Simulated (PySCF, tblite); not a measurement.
# C2H2F2O2: Lewis adducts, NMR shifts

Wanted: Lewis adducts, NMR shifts for C2H2F2O2 (`O=C(O)C(F)F`).

Programs: tblite 0.8.0 and PySCF 2.14.0, with routines of our own; each step states its level. All values are computed. Atoms count from 0.

### Step 1. The starting structure

8 atoms, charge 0, multiplicity 1; geometry from: start built from the parent or by distance geometry.

### Step 2. Geometry optimisation with GFN2-xTB

The job: settings as JSON, then the geometry in Å.

```
{"job": {"kind": "relax", "xc": "GFN2-xTB", "basis": "xTB"}, "charge": 0, "multiplicity": 1}
O      0.946200     1.439600    -0.317700
C      0.501800     0.328700    -0.101800
O      1.414300    -0.702800     0.070200
C     -0.943000    -0.100900    -0.012800
F     -1.775700     0.897400     0.383100
F     -1.154400    -1.111900     0.910000
H      2.276000    -0.259300    -0.012700
H     -1.247000    -0.471900    -0.967400
```

Run with:

```
OMP_NUM_THREADS=1 python redox_run.py task.json out
```

The driver reads the jobs from task.json and runs them one after another.

Standard output:

```text
step      E/eV     max force
  0    -622.60965    2.981
  1    -622.74888    2.173
  2    -622.77151    1.739
  3    -622.79786    0.528
  4    -622.81293    0.453
  5    -622.83402    0.560
  6    -622.84287    0.423
  7    -622.84728    0.246
  8    -622.84932    0.170
  9    -622.85011    0.105
 10    -622.85050    0.061
 11    -622.85100    0.076
 12    -622.85155    0.101
 13    -622.85198    0.071
 14    -622.85226    0.050
 15    -622.85250    0.053
 16    -622.85273    0.071
 17    -622.85290    0.050
 18    -622.85297    0.022
 19    -622.85299    0.016
 20    -622.85301    0.021
 21    -622.85302    0.013
 22    -622.85302    0.006
```

The steps of the relaxation:

| step | energy from step 0 (eV) | largest force (eV/Å) |
| --- | --- | --- |
| 0 | 0.0000 | 2.9805 |
| 1 | -0.1392 | 2.1731 |
| 2 | -0.1619 | 1.7387 |
| 3 | -0.1882 | 0.5278 |
| 4 | -0.2033 | 0.4534 |
| 5 | -0.2244 | 0.5602 |
| 6 | -0.2332 | 0.4230 |
| 7 | -0.2376 | 0.2461 |
| 8 | -0.2397 | 0.1698 |
| 9 | -0.2405 | 0.1047 |
| 10 | -0.2409 | 0.0605 |
| 11 | -0.2414 | 0.0765 |
| 12 | -0.2419 | 0.1013 |
| 13 | -0.2423 | 0.0715 |
| 14 | -0.2426 | 0.0503 |
| 15 | -0.2428 | 0.0532 |
| 16 | -0.2431 | 0.0709 |
| 17 | -0.2432 | 0.0504 |
| 18 | -0.2433 | 0.0219 |
| 19 | -0.2433 | 0.0159 |
| 20 | -0.2434 | 0.0211 |
| 21 | -0.2434 | 0.0130 |
| 22 | -0.2434 | 0.0060 |

Close pairs (by a distance rule), those that changed most:

| bond | before (Å) | after (Å) | change (Å) |
| --- | --- | --- | --- |
| C1–O2 | 1.388 | 1.323 | -0.064 |
| C3–F5 | 1.385 | 1.348 | -0.037 |
| C3–H7 | 1.068 | 1.104 | +0.035 |
| C1–C3 | 1.510 | 1.545 | +0.035 |
| O0–C1 | 1.216 | 1.193 | -0.023 |
| C3–F4 | 1.359 | 1.345 | -0.014 |
| O2–H6 | 0.973 | 0.972 | -0.001 |

The end geometry stands in the next job.

### Step 3. Harmonic vibrations with GFN2-xTB

The job: settings as JSON, then the geometry in Å.

```
{"job": {"kind": "ir", "xc": "GFN2-xTB", "basis": "xTB"}, "charge": 0, "multiplicity": 1}
O      0.856518     1.491263    -0.307293
C      0.533924     0.363104    -0.092838
O      1.360602    -0.658752     0.061684
C     -0.933464    -0.113288    -0.008919
F     -1.735709     0.899689     0.364966
F     -1.074396    -1.097922     0.900596
H      2.289346    -0.374792     0.019708
H     -1.278706    -0.490478    -0.987034
```

Standard output:

```text
mode    cm-1     km/mol
  1      17.6      2.21
  2     194.2      1.81
  3     296.6      5.42
  4     439.5      4.52
  5     482.5      6.13
  6     545.6     39.64
  7     640.8    198.94
  8     711.6     95.31
  9     856.1      4.24
 10    1075.5    166.69
 11    1095.3    154.43
 12    1137.3    195.51
 13    1207.3     69.23
 14    1240.7     11.69
 15    1261.8     52.11
 16    1831.9    489.36
 17    2866.8     15.40
 18    3417.2     54.24
ZPE 115.550  H(298)-E 133.424  G(298)-E 36.728 kJ/mol  S 324.32 J/(mol K)
```

Which atoms move in the most intense modes:

| cm⁻¹ | km/mol | atoms |
| --- | --- | --- |
| 641 | 198.9 | H6 70 %, O2 11 % |
| 712 | 95.3 | C1 44 %, H6 17 %, O0 13 %, O2 13 % |
| 1076 | 166.7 | C3 59 %, F5 25 % |
| 1095 | 154.4 | C3 45 %, F4 26 %, H7 15 % |
| 1137 | 195.5 | H6 44 %, O2 35 % |
| 1207 | 69.2 | H7 52 %, C1 17 %, H6 12 %, C3 12 % |
| 1832 | 489.4 | C1 62 %, O0 36 % |
| 3417 | 54.2 | H6 94 % |

### Step 4. Relaxing the molecule at PBE0-D3(BJ)/ma-def2-SVP

Settings changed since step 3:

```diff
@@ -1,2 +1,2 @@
-{"job": {"kind": "ir", "xc": "GFN2-xTB", "basis": "xTB"}, "charge": 0, "multiplicity": 1}
+{"job": {"xc": "PBE0", "basis": "ma-def2-SVP", "d3": "d3bj", "grid": 1, "kind": "geom"}, "charge": 0, "multiplicity": 1}
 O      0.856518     1.491263    -0.307293
```

Standard output:

```text
step   0  E = -426.82048158  max force = 0.008232
step   1  E = -426.82010013  max force = 0.011097
step   2  E = -426.82088520  max force = 0.003748
step   3  E = -426.82098628  max force = 0.001190
step   4  E = -426.82097389  max force = 0.002005
step   5  E = -426.82100005  max force = 0.000499
step   6  E = -426.82100419  max force = 0.000224
optimisation converged
```

It took 26 s on 1 thread of Arm Neoverse V1, shared host.

The steps of the relaxation: (the energy doesn't fall at every step)

| step | energy from step 0 (eV) | largest force component (eV/Å) |
| --- | --- | --- |
| 0 | 0.0000 | 0.4233 |
| 1 | 0.0104 | 0.5706 |
| 2 | -0.0110 | 0.1927 |
| 3 | -0.0137 | 0.0612 |
| 4 | -0.0134 | 0.1031 |
| 5 | -0.0141 | 0.0257 |
| 6 | -0.0142 | 0.0115 |

Close pairs (by a distance rule), those that changed most:

| bond | before (Å) | after (Å) | change (Å) |
| --- | --- | --- | --- |
| C1–C3 | 1.545 | 1.536 | -0.009 |
| O0–C1 | 1.193 | 1.197 | +0.004 |
| C3–F4 | 1.345 | 1.342 | -0.003 |
| C1–O2 | 1.323 | 1.327 | +0.003 |
| C3–F5 | 1.348 | 1.345 | -0.003 |
| O2–H6 | 0.972 | 0.970 | -0.002 |
| C3–H7 | 1.104 | 1.106 | +0.002 |

The next job starts from the end point, and lists it.

| at the end point | value |
| --- | --- |
| point group (found at 0.08 Å tolerance) | C1 |
| rotational constants (GHz, main isotopes) | 5.529, 3.432, 2.209 |
| dipole moment (D) | 2.38 |

### Step 5. Harmonic vibrations (C₂H₂F₂O₂): PBE0-D3(BJ)/ma-def2-SVP

The job: settings as JSON, then the geometry in Å.

```
{"job": {"xc": "PBE0", "basis": "ma-def2-SVP", "d3": "d3bj", "grid": 2, "kind": "hessian"}, "charge": 0, "multiplicity": 1}
O     -0.127138     1.262139    -1.165028
C      0.016848     0.218756    -0.595911
O      0.236576    -0.951500    -1.181229
C     -0.116801     0.089431     0.928739
F      0.401341     1.183380     1.507469
F      0.528794    -0.994541     1.393439
H      0.262503    -0.803294    -2.139593
H     -1.185001     0.013152     1.203634
```

Standard output:

```text
coarse grid: 7760 points
cycle   1  E = -426.5527642297  dE =  1.094e+00  |g| = 1.033e+00  |ddm| = 3.292e+00
cycle   2  E = -426.0815658754  dE =  4.712e-01  |g| = 1.906e+00  |ddm| = 2.919e+00
cycle   3  E = -426.7359385052  dE = -6.544e-01  |g| = 3.009e-01  |ddm| = 2.088e+00
cycle   4  E = -426.7515100453  dE = -1.557e-02  |g| = 1.001e-01  |ddm| = 3.478e-01
cycle   5  E = -426.7533293491  dE = -1.819e-03  |g| = 1.269e-02  |ddm| = 9.003e-02
cycle   6  E = -426.7533600941  dE = -3.075e-05  |g| = 4.177e-03  |ddm| = 1.726e-02
cycle   7  E = -426.7533635168  dE = -3.423e-06  |g| = 1.076e-03  |ddm| = 4.642e-03
final grid: 78784 points
cycle   8  E = -426.8209870653  dE = -1.181e-05  |g| = 1.042e-02  |ddm| = 3.019e-02
cycle   9  E = -426.8209455229  dE =  4.154e-05  |g| = 1.829e-02  |ddm| = 2.425e-02
cycle  10  E = -426.8210060448  dE = -6.052e-05  |g| = 2.168e-03  |ddm| = 1.674e-02
cycle  11  E = -426.8210069372  dE = -8.924e-07  |g| = 1.883e-04  |ddm| = 1.960e-03
cycle  12  E = -426.8210069430  dE = -5.743e-09  |g| = 7.311e-05  |ddm| = 2.253e-04
cycle  13  E = -426.8210069442  dE = -1.175e-09  |g| = 1.247e-05  |ddm| = 8.291e-05
cycle  14  E = -426.8210069442  dE = -2.660e-11  |g| = 5.134e-06  |ddm| = 1.656e-05
converged SCF energy = -426.8210069442

mode    cm-1
  1     -23.4
  2     248.4
  3     338.9
  4     489.7
  5     510.2
  6     585.2
  7     658.4
  8     761.5
  9     944.9
 10    1168.5
 11    1176.0
 12    1205.4
 13    1342.5
 14    1370.6
 15    1456.3
 16    1911.2
 17    3085.2
 18    3801.1
ZPE 126.071  H(298)-E 143.118  G(298)-E 48.257 kJ/mol  S 318.16 J/(mol K)
```

Run time: 1.9 min. Hardware: 1 thread of Arm Neoverse V1, shared host; peak memory 1.7 GiB.

Zero-point energy 126.07 kJ/mol (xTB gave 115.55). The log holds an imaginary mode, so this geometry is no minimum and the value is not that of one.

### Step 6. Single point (C₂H₂F₂O₂): wB97X-D3(BJ)/ma-def2-TZVP

Geometry: PBE0-D3(BJ)/ma-def2-SVP.

Settings changed since step 5:

```diff
@@ -1,2 +1,2 @@
-{"job": {"xc": "PBE0", "basis": "ma-def2-SVP", "d3": "d3bj", "grid": 2, "kind": "hessian"}, "charge": 0, "multiplicity": 1}
+{"job": {"kind": "sp", "xc": "wB97X", "basis": "ma-def2-TZVP", "d3": "d3bj", "grid": 2}, "charge": 0, "multiplicity": 1}
 O     -0.127138     1.262139    -1.165028
```

Standard output:

```text
coarse grid: 7760 points
cycle   1  E = -427.5262762435  dE =  1.247e+00  |g| = 1.216e+00  |ddm| = 2.132e+00
cycle   2  E = -427.3975592526  dE =  1.287e-01  |g| = 1.592e+00  |ddm| = 1.404e+00
cycle   3  E = -427.7953807313  dE = -3.978e-01  |g| = 1.474e-01  |ddm| = 7.396e-01
cycle   4  E = -427.7981681264  dE = -2.787e-03  |g| = 8.128e-02  |ddm| = 1.155e-01
cycle   5  E = -427.7992675591  dE = -1.099e-03  |g| = 1.135e-02  |ddm| = 4.699e-02
cycle   6  E = -427.7993022952  dE = -3.474e-05  |g| = 3.442e-03  |ddm| = 1.225e-02
cycle   7  E = -427.7993063339  dE = -4.039e-06  |g| = 1.466e-03  |ddm| = 4.831e-03
final grid: 78784 points
cycle   8  E = -427.8052679091  dE = -6.130e-05  |g| = 6.470e-03  |ddm| = 3.189e-02
cycle   9  E = -427.8052674865  dE =  4.225e-07  |g| = 6.555e-03  |ddm| = 5.346e-03
cycle  10  E = -427.8052733782  dE = -5.892e-06  |g| = 6.880e-04  |ddm| = 3.004e-03
cycle  11  E = -427.8052734434  dE = -6.526e-08  |g| = 4.358e-04  |ddm| = 5.055e-04
cycle  12  E = -427.8052734753  dE = -3.184e-08  |g| = 6.454e-05  |ddm| = 2.924e-04
cycle  13  E = -427.8052734771  dE = -1.787e-09  |g| = 2.943e-05  |ddm| = 8.722e-05
converged SCF energy = -427.8052734771
```

Wall time 11 s (1 thread of Arm Neoverse V1, shared host).

Orbitals, density, ELF and potential are computed afterwards from the orbital file.

Frontier orbitals at wB97X/ma-def2-TZVP, with the share of their density that lies nearest to each atom:

| orbital | energy (eV) | lies on |
| --- | --- | --- |
| HOMO | -11.38 | O0 62 %; O2 9 %; C3 8 % |
| LUMO | 0.83 | H6 40 %; H7 18 %; O0 13 % |

ELF in a plane through or near 5 of the atoms.

Values, 10 rows by 14 columns:
```
0.00 0.00 0.00 0.00 0.00 0.00 0.00 0.00 0.00 0.00 0.00 0.00 0.00 0.00
0.00 0.00 0.00 0.00 0.01 0.04 0.07 0.03 0.00 0.00 0.00 0.00 0.00 0.00
0.00 0.00 0.00 0.05 0.45 0.76 0.82 0.46 0.01 0.06 0.03 0.00 0.00 0.00
0.00 0.00 0.00 0.14 0.77 0.74 0.66 0.32 0.14 0.67 0.48 0.07 0.00 0.00
0.00 0.00 0.01 0.06 0.04 0.46 0.38 0.73 0.39 0.66 0.55 0.12 0.00 0.00
0.00 0.00 0.29 0.92 0.88 0.80 0.38 0.94 0.81 0.33 0.06 0.01 0.00 0.00
0.00 0.00 0.06 0.53 0.73 0.63 0.43 0.16 0.75 0.65 0.11 0.00 0.00 0.00
0.00 0.00 0.00 0.01 0.31 0.69 0.06 0.35 0.82 0.73 0.24 0.00 0.00 0.00
0.00 0.00 0.00 0.00 0.00 0.01 0.00 0.03 0.11 0.07 0.01 0.00 0.00 0.00
0.00 0.00 0.00 0.00 0.00 0.00 0.00 0.00 0.00 0.00 0.00 0.00 0.00 0.00
```
The map spans 9.7 Å across and 8.1 Å up, centred on the molecule. Atoms in the plane (x, y in Å): O0 (-0.9, 1.5), C1 (-0.5, 0.3), O2 (-1.4, -0.7), C3 (0.9, -0.1), H6 (-2.3, -0.4).

On the surface of density 0.002 e/bohr³ the electrostatic potential runs from -1.31 V near O0 to 3.08 V near H6.

### Step 7. Geometry optimisation with GFN2-xTB

This step treats C₂H₃F₂O₂−, `[O-][C@H](O)C(F)F`.

The job: settings as JSON, then the geometry in Å.

```
{"job": {"kind": "relax", "xc": "GFN2-xTB", "basis": "xTB"}, "charge": -1, "multiplicity": 1}
O     -0.110900     1.256000    -1.170300
C      0.006100     0.227400    -0.618900
O      0.254000    -0.959100    -1.178000
C     -0.119300     0.104100     0.908100
F      0.398100     1.179500     1.518800
F      0.517800    -0.996300     1.384700
H      0.262900    -0.797500    -2.150600
H     -1.173600     0.022200     1.208700
H      1.122800     0.320300    -0.576500
```

Standard output:

```text
step      E/eV     max force
  0    -638.89981   13.213
  1    -641.10440    5.767
  2    -641.74662    3.199
  3    -642.16577    2.531
  4    -642.25459    1.193
  5    -642.33129    0.804
  6    -642.36313    0.569
  7    -642.37479    0.403
  8    -642.39334    0.599
  9    -642.41160    0.846
 10    -642.43943    0.742
 11    -642.45314    0.342
 12    -642.46117    0.231
 13    -642.46707    0.325
 14    -642.47177    0.296
 15    -642.47517    0.169
 16    -642.47786    0.136
 17    -642.48028    0.203
 18    -642.48322    0.243
 19    -642.48679    0.186
 20    -642.49092    0.238
 21    -642.49593    0.281
 22    -642.50240    0.397
 23    -642.50997    0.428
 24    -642.51675    0.253
 25    -642.51791    0.630
 26    -642.51233    0.631
 27    -642.52520    0.159
 28    -642.52659    0.129
 29    -642.52920    0.241
 30    -642.53011    0.138
 31    -642.53161    0.133
 32    -642.53342    0.167
 33    -642.53401    0.084
 34    -642.53441    0.049
 35    -642.53477    0.073
 36    -642.53509    0.063
 37    -642.53534    0.042
 38    -642.53548    0.034
 39    -642.53559    0.029
 40    -642.53566    0.020
 41    -642.53571    0.018
 42    -642.53575    0.017
 43    -642.53578    0.016
 44    -642.53583    0.018
 45    -642.53588    0.021
 46    -642.53593    0.020
 47    -642.53600    0.022
 48    -642.53607    0.021
 49    -642.53613    0.025
 50    -642.53617    0.018
 51    -642.53618    0.012
 52    -642.53620    0.016
 53    -642.53622    0.021
 54    -642.53626    0.038
 55    -642.53634    0.052
 56    -642.53644    0.049
 57    -642.53654    0.027
 58    -642.53661    0.021
 59    -642.53667    0.028
 60    -642.53674    0.038
 61    -642.53682    0.033
 62    -642.53686    0.013
 63    -642.53687    0.008
```

Along the way: (not every step is listed)

| step | energy from step 0 (eV) | largest force (eV/Å) |
| --- | --- | --- |
| 0 | 0.0000 | 13.2126 |
| 1 | -2.2046 | 5.7669 |
| 2 | -2.8468 | 3.1986 |
| 3 | -3.2660 | 2.5307 |
| 4 | -3.3548 | 1.1930 |
| 5 | -3.4315 | 0.8035 |
| 6 | -3.4633 | 0.5691 |
| 7 | -3.4750 | 0.4035 |
| 8 | -3.4935 | 0.5989 |
| 13 | -3.5673 | 0.3252 |
| 18 | -3.5834 | 0.2429 |
| 23 | -3.6102 | 0.4282 |
| 28 | -3.6268 | 0.1286 |
| 33 | -3.6342 | 0.0836 |
| 38 | -3.6357 | 0.0336 |
| 43 | -3.6360 | 0.0163 |
| 48 | -3.6363 | 0.0208 |
| 53 | -3.6364 | 0.0214 |
| 58 | -3.6368 | 0.0210 |
| 59 | -3.6369 | 0.0275 |
| 60 | -3.6369 | 0.0384 |
| 61 | -3.6370 | 0.0328 |
| 62 | -3.6371 | 0.0128 |
| 63 | -3.6371 | 0.0078 |

Distances of close pairs at the start and the end, largest changes first:

| bond | before (Å) | after (Å) | change (Å) |
| --- | --- | --- | --- |
| C1–O2 | 1.335 | 1.484 | +0.149 |
| O0–C1 | 1.173 | 1.273 | +0.100 |
| C1–C3 | 1.537 | 1.579 | +0.041 |
| C3–F4 | 1.341 | 1.367 | +0.027 |
| O2–H6 | 0.986 | 0.964 | -0.022 |
| C3–F5 | 1.358 | 1.372 | +0.014 |
| C1–H8 | 1.121 | 1.131 | +0.010 |
| C3–H7 | 1.099 | 1.099 | -0.000 |

The end geometry stands in the next job.

### Step 8. Vibrational analysis with GFN2-xTB

The job: settings as JSON, then the geometry in Å.

```
{"job": {"kind": "ir", "xc": "GFN2-xTB", "basis": "xTB"}, "charge": -1, "multiplicity": 1}
O     -0.206600     1.252541    -1.225981
C      0.439087     0.338580    -0.620132
O      0.309015    -0.999764    -1.248605
C     -0.082887     0.080363     0.847086
F      0.155483     1.149251     1.665957
F      0.522138    -0.972151     1.486514
H     -0.370073    -0.851715    -1.916649
H     -1.166211    -0.105215     0.854176
H      1.558110     0.464719    -0.516446
```

Standard output:

```text
mode    cm-1     km/mol
  1      59.6      1.58
  2     161.5      2.69
  3     233.8     83.52
  4     326.7      6.49
  5     385.1     76.18
  6     443.9      4.21
  7     490.8     15.67
  8     557.1      7.52
  9     800.1    307.97
 10     910.9     66.65
 11     991.4    213.09
 12    1062.7    102.65
 13    1119.2      9.30
 14    1223.7    105.95
 15    1252.7     30.45
 16    1275.3     25.44
 17    1311.3     32.59
 18    1403.2    499.44
 19    2479.0    383.33
 20    2908.9     96.69
 21    3550.9      7.10
ZPE 137.257  H(298)-E 156.689  G(298)-E 57.869 kJ/mol  S 331.45 J/(mol K)
```

Which atoms move in the most intense modes:

| cm⁻¹ | km/mol | atoms |
| --- | --- | --- |
| 234 | 83.5 | H6 91 % |
| 800 | 308.0 | C1 64 %, O2 27 % |
| 991 | 213.1 | C3 63 %, F5 21 % |
| 1063 | 102.7 | C3 51 %, F4 23 %, H7 13 %, F5 10 % |
| 1224 | 106.0 | H7 41 %, H8 31 %, C3 20 % |
| 1403 | 499.4 | C1 53 %, O0 24 % |
| 2479 | 383.3 | H8 95 % |
| 2909 | 96.7 | H7 93 % |

### Step 9. Relaxing the molecule at PBE0-D3(BJ)/ma-def2-SVP

This step treats C₂H₃F₂O₂−, `[O-][C@H](O)C(F)F`.

Settings changed since step 8:

```diff
@@ -1,2 +1,2 @@
-{"job": {"kind": "ir", "xc": "GFN2-xTB", "basis": "xTB"}, "charge": -1, "multiplicity": 1}
+{"job": {"xc": "PBE0", "basis": "ma-def2-SVP", "d3": "d3bj", "grid": 1, "kind": "geom"}, "charge": -1, "multiplicity": 1}
 O     -0.206600     1.252541    -1.225981
```

Standard output:

```text
step   0  E = -427.44427110  max force = 0.019432
step   1  E = -427.44411327  max force = 0.023499
step   2  E = -427.44568824  max force = 0.005203
step   3  E = -427.44585334  max force = 0.001315
step   4  E = -427.44587283  max force = 0.000480
step   5  E = -427.44587265  max force = 0.000178
optimisation converged
```

Wall time 25 s (1 thread of Arm Neoverse V1, shared host).

Relaxation path: (the energy doesn't fall at every step)

| step | energy from step 0 (eV) | largest force component (eV/Å) |
| --- | --- | --- |
| 0 | 0.0000 | 0.9992 |
| 1 | 0.0043 | 1.2084 |
| 2 | -0.0386 | 0.2675 |
| 3 | -0.0431 | 0.0676 |
| 4 | -0.0436 | 0.0247 |
| 5 | -0.0436 | 0.0092 |

Distances of close pairs at the start and the end, largest changes first:

| bond | before (Å) | after (Å) | change (Å) |
| --- | --- | --- | --- |
| C1–C3 | 1.579 | 1.539 | -0.039 |
| O0–C1 | 1.273 | 1.299 | +0.027 |
| C1–O2 | 1.484 | 1.473 | -0.011 |
| C3–H7 | 1.099 | 1.104 | +0.005 |
| C3–F5 | 1.372 | 1.376 | +0.004 |
| C1–H8 | 1.131 | 1.134 | +0.003 |
| O2–H6 | 0.964 | 0.966 | +0.002 |
| C3–F4 | 1.367 | 1.369 | +0.002 |

The next job starts from the end point, and lists it.

| at the end point | value |
| --- | --- |
| point group (found at 0.08 Å tolerance) | C1 |
| rotational constants (GHz, main isotopes) | 5.298, 3.134, 2.087 |

(Part 1 of 3 ends here.)
